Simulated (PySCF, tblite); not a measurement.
# C₆H₈ClFGe: geometry, infrared bands and NMR shifts

What infrared bands and NMR shifts should C₆H₈ClFGe (`C=[C]1C=C(F)C[C@H](Cl)[GeH2]1`) show?

Computed with tblite 0.8.0 and PySCF 2.14.0, with density-fitted response routines of our own, on a single molecule in the gas phase. Atoms count from 0, in the outputs and in this text.

## 1. The molecule as given

17 atoms, charge 0, multiplicity 1; geometry from: force field or distance geometry start.

Bonds of the start (Å): C0–C1 1.34, C1–C2 1.45, C2–C3 1.32, C3–F4 1.38, C3–C5 1.46, C5–C6 1.51, C6–Cl7 1.76, C6–Ge8 1.95, Ge8–C1 1.93, C0–H9 1.07, C0–H10 1.07, C2–H11 1.10, C5–H12 1.11, C5–H13 1.12, C6–H14 1.12, Ge8–H15 1.52, Ge8–H16 1.54.

## 2. Relaxing the molecule with GFN2-xTB

What the job is given:

```
{"job": {"kind": "relax", "xc": "GFN2-xTB", "basis": "xTB"}, "charge": 0, "multiplicity": 1}
C      2.592500     0.167800    -0.131000
C      1.271700     0.079000    -0.314000
C      0.666400    -1.191200    -0.674900
C     -0.534900    -1.506600    -0.217100
F     -1.013600    -2.738200    -0.631200
C     -1.369100    -0.732400     0.696900
C     -1.586500     0.725600     0.371500
Cl    -2.739900     1.002700    -0.925100
Ge     0.103200     1.595000    -0.074700
H      2.987200     1.122800     0.149800
H      3.263900    -0.650800    -0.249300
H      1.181400    -1.880400    -1.355700
H     -2.387200    -1.167600     0.641300
H     -1.068200    -0.874300     1.765800
H     -1.975400     1.240300     1.291200
H     -0.044000     2.326300    -1.403500
H      0.645500     2.494200     1.050200
```

Started as:

```sh
$ OMP_NUM_THREADS=1 python probes_run.py task.json out
```

This one command runs all jobs of the session in turn.

The log of the run:

```text
step      E/eV     max force
  0    -763.62028    2.347
  1    -763.76419    0.895
  2    -763.80242    0.719
  3    -763.83863    0.439
  4    -763.86451    0.379
  5    -763.87588    0.324
  6    -763.88720    0.232
  7    -763.89363    0.267
  8    -763.89922    0.282
  9    -763.90347    0.183
 10    -763.90686    0.123
 11    -763.90917    0.110
 12    -763.91108    0.132
 13    -763.91328    0.137
 14    -763.91567    0.111
 15    -763.91799    0.107
 16    -763.91995    0.104
 17    -763.92153    0.107
 18    -763.92287    0.103
 19    -763.92415    0.087
 20    -763.92551    0.116
 21    -763.92701    0.100
 22    -763.92857    0.111
 23    -763.92987    0.095
 24    -763.93075    0.077
 25    -763.93138    0.077
 26    -763.93212    0.083
 27    -763.93332    0.113
 28    -763.93511    0.116
 29    -763.93712    0.145
 30    -763.93872    0.103
 31    -763.93989    0.088
 32    -763.94113    0.110
 33    -763.94300    0.135
 34    -763.94537    0.167
 35    -763.94752    0.124
 36    -763.94915    0.084
 37    -763.95056    0.083
 38    -763.95195    0.123
 39    -763.95326    0.110
 40    -763.95433    0.076
 41    -763.95534    0.085
 42    -763.95652    0.105
 43    -763.95794    0.121
 44    -763.95943    0.113
 45    -763.96089    0.100
 46    -763.96249    0.098
 47    -763.96426    0.116
 48    -763.96569    0.094
 49    -763.96702    0.080
 50    -763.96818    0.080
 51    -763.96927    0.082
 52    -763.97030    0.084
 53    -763.97122    0.070
 54    -763.97194    0.054
 55    -763.97244    0.051
 56    -763.97281    0.050
 57    -763.97324    0.050
 58    -763.97390    0.066
 59    -763.97490    0.079
 60    -763.97617    0.112
 61    -763.97739    0.094
 62    -763.97852    0.107
 63    -763.97963    0.104
 64    -763.98110    0.089
 65    -763.98252    0.100
 66    -763.98389    0.101
 67    -763.98534    0.101
 68    -763.98742    0.116
 69    -763.99034    0.152
 70    -763.99389    0.159
 71    -763.99693    0.173
 72    -763.99973    0.139
 73    -764.00236    0.117
 74    -764.00624    0.162
 75    -764.00807    0.116
 76    -764.01007    0.086
 77    -764.01180    0.115
 78    -764.01370    0.133
 79    -764.01561    0.113
 80    -764.01798    0.143
 81    -764.01960    0.133
 82    -764.02110    0.102
 83    -764.02218    0.095
 84    -764.02313    0.093
 85    -764.02397    0.061
 86    -764.02441    0.047
 87    -764.02474    0.031
 88    -764.02499    0.032
 89    -764.02521    0.029
 90    -764.02533    0.035
 91    -764.02540    0.027
 92    -764.02544    0.016
 93    -764.02549    0.013
 94    -764.02552    0.014
 95    -764.02556    0.013
 96    -764.02558    0.012
 97    -764.02560    0.008
```

Hardware: 1 thread of Arm Neoverse N1, shared host.

Relaxation path: (not every step is listed)

```csv
step,energy from step 0 (eV),largest force (eV/Å)
0,0.0000,2.3473
1,-0.1439,0.8952
2,-0.1821,0.7188
3,-0.2183,0.4389
4,-0.2442,0.3794
5,-0.2556,0.3244
6,-0.2669,0.2323
7,-0.2734,0.2666
8,-0.2789,0.2819
16,-0.2997,0.1043
24,-0.3105,0.0773
32,-0.3209,0.1100
40,-0.3341,0.0762
48,-0.3454,0.0942
56,-0.3525,0.0500
64,-0.3608,0.0895
72,-0.3795,0.1392
80,-0.3977,0.1435
88,-0.4047,0.0317
92,-0.4052,0.0161
93,-0.4052,0.0134
94,-0.4052,0.0140
95,-0.4053,0.0126
96,-0.4053,0.0117
97,-0.4053,0.0082
```

Distances of close pairs at the start and the end, largest changes first:

```
   bond  before (Å)  after (Å)  change (Å)
  C3–C5       1.460      1.497      +0.037
 C6–H14       1.123      1.089      -0.035
 C6–Cl7       1.757      1.790      +0.033
 C6–Ge8       1.952      1.983      +0.031
Ge8–H16       1.539      1.510      -0.029
 C1–Ge8       1.929      1.957      +0.028
  C3–F4       1.385      1.358      -0.027
Ge8–H15       1.524      1.498      -0.026
```

The final coordinates are the input of the step that follows.

## 3. Infrared spectrum with GFN2-xTB

What the job is given:

```
{"job": {"kind": "ir", "xc": "GFN2-xTB", "basis": "xTB"}, "charge": 0, "multiplicity": 1}
C      2.541233     0.278588    -0.782608
C      1.304114     0.092709    -0.317974
C      0.702312    -1.224679    -0.323844
C     -0.520701    -1.531491     0.104823
F     -0.894236    -2.834882     0.034617
C     -1.604453    -0.681686     0.690784
C     -1.601755     0.748947     0.185152
Cl    -1.896298     0.766173    -1.580418
Ge     0.200749     1.553247     0.374704
H      2.996914     1.255090    -0.788580
H      3.136482    -0.535194    -1.168790
H      1.303626    -2.031845    -0.723520
H     -2.559624    -1.168922     0.469554
H     -1.492005    -0.657130     1.782354
H     -2.426747     1.300546     0.633100
H      0.314337     2.816256    -0.422924
H      0.489052     1.866302     1.823660
```

The log of the run:

```text
mode    cm-1     km/mol
  1      37.0      0.98
  2      77.4      0.76
  3     135.5      1.42
  4     167.5      0.25
  5     225.4      6.48
  6     255.4      5.07
  7     274.9      1.28
  8     360.4      2.19
  9     372.1      7.62
 10     418.3      5.37
 11     475.2     21.62
 12     481.0     37.63
 13     546.0      5.84
 14     558.4     15.20
 15     600.9      8.69
 16     614.0     28.36
 17     662.2    155.25
 18     678.4     33.23
 19     689.4     11.88
 20     816.1    183.55
 21     860.9     18.64
 22     871.9      9.90
 23     887.8     31.25
 24     949.1      3.61
 25     982.6      2.54
 26    1055.8     40.27
 27    1101.5    101.49
 28    1132.8     34.57
 29    1181.0      1.67
 30    1197.7      7.59
 31    1219.4      0.98
 32    1280.3      7.10
 33    1348.8     29.68
 34    1404.1      3.19
 35    1441.4     16.52
 36    1626.5      0.92
 37    1693.1     99.34
 38    1926.7    327.24
 39    2032.6    371.51
 40    2902.5     19.26
 41    2953.9      6.68
 42    2960.1     19.34
 43    3055.3     20.98
 44    3070.1     24.15
 45    3105.8     25.84
```

Which atoms move in the most intense modes:

```csv
cm⁻¹,km/mol,atoms
481,37.6,"C1 22 %, H16 16 %, C3 16 %"
662,155.2,"C6 30 %, H15 21 %, H16 13 %"
816,183.6,"H15 50 %, H16 47 %"
1056,40.3,"C6 27 %, C5 22 %, H13 16 %, H14 11 %"
1102,101.5,"H14 29 %, C3 27 %, H12 19 %, F4 11 %"
1693,99.3,"C3 52 %, C2 44 %"
1927,327.2,"H16 89 %, H15 10 %"
2033,371.5,H15 89 %
```

## 4. Nuclear shieldings: PBE0/pcSseg-1

The job, as its differences from that of step 3:

```diff
@@ -1,2 +1,2 @@
-{"job": {"kind": "ir", "xc": "GFN2-xTB", "basis": "xTB"}, "charge": 0, "multiplicity": 1}
+{"job": {"kind": "nmr", "xc": "PBE0", "basis": "pcSseg-1"}, "charge": 0, "multiplicity": 1}
 C      2.541233     0.278588    -0.782608
```

Method: GIAO PBE0/pcSseg-1 NMR shielding, non-relativistic, gas phase.

The log of the run:

```text
coarse grid: 69888 points
cycle   1  E = -2869.2870853861  dE =  6.161e-01  |g| = 9.988e-01  |ddm| = 4.101e+00
cycle   2  E = -2869.1867491462  dE =  1.003e-01  |g| = 1.179e+00  |ddm| = 1.394e+00
cycle   3  E = -2869.3784782746  dE = -1.917e-01  |g| = 2.328e-01  |ddm| = 1.003e+00
cycle   4  E = -2869.3913603385  dE = -1.288e-02  |g| = 9.057e-02  |ddm| = 2.945e-01
cycle   5  E = -2869.3931543335  dE = -1.794e-03  |g| = 1.716e-02  |ddm| = 8.905e-02
cycle   6  E = -2869.3932067005  dE = -5.237e-05  |g| = 6.274e-03  |ddm| = 1.717e-02
cycle   7  E = -2869.3932145955  dE = -7.895e-06  |g| = 1.583e-03  |ddm| = 6.389e-03
final grid: 146616 points
cycle   8  E = -2869.3932405897  dE =  7.738e-07  |g| = 2.429e-03  |ddm| = 5.022e-03
cycle   9  E = -2869.3932375163  dE =  3.073e-06  |g| = 4.261e-03  |ddm| = 6.478e-03
cycle  10  E = -2869.3932420400  dE = -4.524e-06  |g| = 3.143e-04  |ddm| = 4.033e-03
cycle  11  E = -2869.3932420578  dE = -1.779e-08  |g| = 5.112e-05  |ddm| = 2.863e-04
cycle  12  E = -2869.3932420582  dE = -4.247e-10  |g| = 1.113e-05  |ddm| = 5.271e-05
converged SCF energy = -2869.3932420582

GIAO shielding tensors (ppm)
atom      isotropic    diamagn.    paramagn.     s11        s22        s33       span
  0 C       52.415     250.427    -198.013    -57.455     65.222    149.477    206.931
  1 C       46.219     262.080    -215.861    -60.104     26.165    172.595    232.699
  2 C       66.305     252.659    -186.354    -17.717     81.775    134.857    152.575
  3 C       15.799     250.692    -234.893    -73.718     51.039     70.074    143.792
  4 F      255.756     475.696    -219.940    175.736    289.634    301.898    126.163
  5 C      146.941     249.455    -102.514    140.929    142.916    156.977     16.049
  6 C      141.906     251.538    -109.632    116.290    134.041    175.388     59.098
  7 Cl     817.537    1147.122    -329.586    599.992    790.102   1062.517    462.525
  8 Ge    1491.014    2753.313   -1262.299   1411.157   1503.378   1558.507    147.350
  9 H       26.095      29.904      -3.809     22.384     23.800     32.100      9.717
 10 H       25.551      29.919      -4.368     22.080     24.559     30.014      7.934
 11 H       25.216      31.086      -5.870     22.762     24.852     28.033      5.271
 12 H       28.718      28.548       0.170     23.952     27.845     34.358     10.406
 13 H       28.547      29.200      -0.653     24.703     25.956     34.982     10.279
 14 H       27.783      30.562      -2.778     23.120     25.885     34.344     11.225
 15 H       27.481      29.074      -1.593     20.988     22.560     38.896     17.908
 16 H       27.116      28.778      -1.662     20.521     21.477     39.350     18.829
```

Wall time 1.9 min (1 thread of Arm Neoverse N1, shared host); peak memory 0.99 GiB.

Shifts follow as δ = σ(reference) − σ, with reference shieldings (ppm) from runs at the same level and on the same kind of geometry: 1H TMS 31.72, 13C TMS 186.9, 19F CFCl3 170.9, 73Ge GeMe4 1331, 35Cl HCl 950. The references are single molecules in the gas phase, so shifts against H2O, NH3, PH3, H3PO4 or CFCl3 are not on the usual liquid scales and can be off by tens of ppm.

```csv
atoms,environment,σ (ppm),δ (ppm)
C3,fully substituted alkene carbon,15.8,171.1
C1,fully substituted alkene carbon,46.2,140.7
C0,terminal =CH2 carbon,52.4,134.5
C2,alkene CH,66.3,120.6
C6,sp3 CH bonded to Cl and Ge,141.9,45.0
C5,allylic sp3 CH2,146.9,40.0
H11,hydrogen on an alkene CH,25.22,6.50
H10,hydrogen on a terminal =CH2 carbon,25.55,6.17
H9,hydrogen on a terminal =CH2 carbon,26.09,5.62
H16,"hydrogen on a germanium bonded to 2 C, in a 6-membered ring",27.12,4.60
H15,"hydrogen on a germanium bonded to 2 C, in a 6-membered ring",27.48,4.24
H14,hydrogen on an sp3 CH bonded to Cl and Ge,27.78,3.93
H13,hydrogen on an allylic sp3 CH2,28.55,3.17
H12,hydrogen on an allylic sp3 CH2,28.72,3.00
F4,vinylic fluorine,255.8,-84.8
Cl7,chlorine bonded to C,818,132
Ge8,"germanium bonded to 2 C, 2 H, in a 6-membered ring",1491,-160
```

The run also stored atomic charges by several schemes (e):

| atoms | Mulliken | IAO | Hirshfeld | ESP fit |
| --- | --- | --- | --- | --- |
| C0 | -0.09 | -0.30 | -0.10 | -0.49 |
| C1 | -0.52 | -0.21 | -0.09 | 0.06 |
| C2 | -0.07 | -0.21 | -0.09 | -0.36 |
| C3 | 0.22 | 0.29 | 0.09 | 0.30 |
| F4 | -0.29 | -0.28 | -0.09 | -0.21 |
| C5 | -0.14 | -0.29 | -0.08 | -0.12 |
| C6 | -0.50 | -0.33 | -0.07 | -0.28 |
| Cl7 | -0.09 | -0.10 | -0.06 | -0.12 |
| Ge8 | 0.63 | 0.63 | 0.32 | 0.32 |

Mayer bond orders: C0–C1 1.93, C1–C2 1.04, C2–C3 1.81, C3–F4 0.88, C3–C5 1.05, C5–C6 0.99, C6–Cl7 0.97, C6–Ge8 0.83, Ge8–C1 0.80.

Ring of atoms C1, C2, C3, C5, C6, Ge8: NICS(0) -1.1, NICS(1) -1.9, NICS(1)zz 1.4 ppm (means of both faces).

Orbitals, density, ELF and potential are computed afterwards from the orbital file.

Frontier orbitals at PBE0/pcSseg-1, with the share of their density that lies nearest to each atom:

```
orbital  energy (eV)                                      lies on
   HOMO        -6.68  C0, C2, C3 about 22 % each; C1 11 %; F4 8 %
   LUMO        -1.02      C0, C3 about 22 % each; C1 18 %; C2 8 %
```

ELF in a plane through or near 12 of the atoms.

Values, 10 rows by 14 columns:
```
0.00 0.00 0.00 0.00 0.00 0.00 0.00 0.00 0.00 0.00 0.00 0.00 0.00 0.00
0.00 0.00 0.00 0.00 0.00 0.10 0.19 0.02 0.00 0.00 0.00 0.00 0.00 0.00
0.00 0.00 0.00 0.00 0.11 0.94 0.94 0.28 0.02 0.04 0.03 0.00 0.00 0.00
0.00 0.00 0.12 0.41 0.01 0.41 0.43 0.21 0.62 0.97 0.99 0.06 0.00 0.00
0.00 0.00 0.97 1.00 0.37 0.61 0.18 0.28 0.68 0.62 0.19 0.00 0.00 0.00
0.00 0.00 0.11 0.64 0.30 0.49 0.72 0.06 0.58 0.44 0.95 0.68 0.00 0.00
0.00 0.00 0.89 1.00 0.39 0.33 0.70 0.84 0.27 0.34 0.96 0.70 0.00 0.00
0.00 0.00 0.01 0.10 0.02 0.99 0.94 0.09 0.44 0.85 0.07 0.00 0.00 0.00
0.00 0.00 0.00 0.00 0.00 0.11 0.03 0.13 0.51 0.23 0.01 0.00 0.00 0.00
0.00 0.00 0.00 0.00 0.00 0.00 0.00 0.00 0.00 0.00 0.00 0.00 0.00 0.00
```
The map spans 11.7 Å across and 10.5 Å up, centred on the molecule. Atoms in the plane (x, y in Å): C0 (-2.7, -0.2), C1 (-1.3, -0.1), C2 (-0.6, -1.3), C3 (0.8, -1.4), F4 (1.3, -2.7), C5 (1.8, -0.4), Ge8 (-0.3, 1.5), H9 (-3.3, 0.7), H10 (-3.2, -1.1), H11 (-1.1, -2.3), H12 (2.7, -0.7), H14 (2.3, 1.7).

log10 of the density (e/Å³) in the same plane.

Values, 10 rows by 14 columns:
```
-4.0 -4.0 -4.0 -4.0 -4.0 -4.0 -4.0 -4.0 -4.0 -4.0 -4.0 -4.0 -4.0 -4.0
-4.0 -4.0 -4.0 -4.0 -3.2 -2.4 -2.2 -2.6 -3.2 -3.9 -4.0 -4.0 -4.0 -4.0
-4.0 -4.0 -4.0 -3.4 -2.3 -1.1 -0.7 -1.3 -2.0 -2.2 -2.5 -3.5 -4.0 -4.0
-4.0 -3.6 -2.4 -1.8 -1.8 -0.8  0.8  0.2 -0.5 -0.2 -0.8 -2.4 -4.0 -4.0
-4.0 -2.9 -1.2  0.1 -0.6 -0.4  0.0 -0.2  0.1  0.0 -1.1 -2.4 -3.9 -4.0
-4.0 -2.8 -1.3  0.0  0.7  1.0  0.0 -0.8 -0.1  1.0 -0.2 -1.5 -3.1 -4.0
-4.0 -3.0 -1.4 -0.1 -0.7 -0.4  1.4  0.3  0.5 -0.4 -0.6 -1.7 -3.2 -4.0
-4.0 -3.9 -2.8 -2.2 -1.9 -0.5 -0.3 -0.7  0.9  0.2 -1.7 -3.3 -4.0 -4.0
-4.0 -4.0 -4.0 -4.0 -3.2 -2.4 -2.3 -1.7 -0.7 -1.1 -2.6 -4.0 -4.0 -4.0
-4.0 -4.0 -4.0 -4.0 -4.0 -4.0 -4.0 -4.0 -3.4 -3.7 -4.0 -4.0 -4.0 -4.0
```
The map spans 11.7 Å across and 10.5 Å up, centred on the molecule. Atoms in the plane (x, y in Å): C0 (-2.7, -0.2), C1 (-1.3, -0.1), C2 (-0.6, -1.3), C3 (0.8, -1.4), F4 (1.3, -2.7), C5 (1.8, -0.4), Ge8 (-0.3, 1.5), H9 (-3.3, 0.7), H10 (-3.2, -1.1), H11 (-1.1, -2.3), H12 (2.7, -0.7), H14 (2.3, 1.7).

On the surface of density 0.002 e/bohr³ the electrostatic potential runs from -0.82 V near Cl7 to 1.22 V near H14.

## 5. Outcome

| quantity | value |
| --- | --- |
| strongest single infrared mode (GFN2-xTB) | 2033 cm⁻¹, 372 km/mol |
| zero-point energy (GFN2-xTB) | 72.5 kcal/mol |
| 13C shifts against TMS (PBE0/pcSseg-1) | 171.1, 140.7, 134.5, 120.6, 45.0, 40.0 ppm |
| 1H shifts against TMS (PBE0/pcSseg-1) | 6.50, 6.17, 5.62, 4.60, 4.24, 3.93, 3.17, 3.00 ppm |
| 19F shifts against CFCl3 (PBE0/pcSseg-1) | -84.8 ppm |
| 35Cl shifts against HCl (PBE0/pcSseg-1) | 132 ppm |
| 73Ge shifts against GeMe4 (PBE0/pcSseg-1) | -160 ppm |
| surface potential, least and greatest | -0.82 V and 1.22 V |

In words: Over 97 steps the energy fell by 0.405 eV; of the close pairs, C3–C5 changed most, 1.460 to 1.497 Å. All 45 modes are real, so the xTB geometry is a minimum. The strongest single mode, at 2033 cm⁻¹, moves mainly H15. GFN2-xTB is a fitted tight-binding method: band positions and strengths are rough. Its intensities can rank the bands wrongly. The most deshielded hydrogen is H11 (hydrogen on an alkene CH), at 6.50 ppm: a vinylic proton, deshielded by the sp2 carbon and the C=C anisotropy. At PBE0/pcSseg-1: Shielding is most anisotropic at Cl7 (span 463 ppm, paramagnetic term -330 ppm). At PBE0/pcSseg-1, counted by nearest atom on the grid, the HOMO lies on C0, C2, C3 about 22 % each; C1 11 %, the LUMO on C0, C3 about 22 % each; C1 18 %. Spin-orbit coupling is left out, which matters for shieldings and couplings at and beside the heavy atoms.
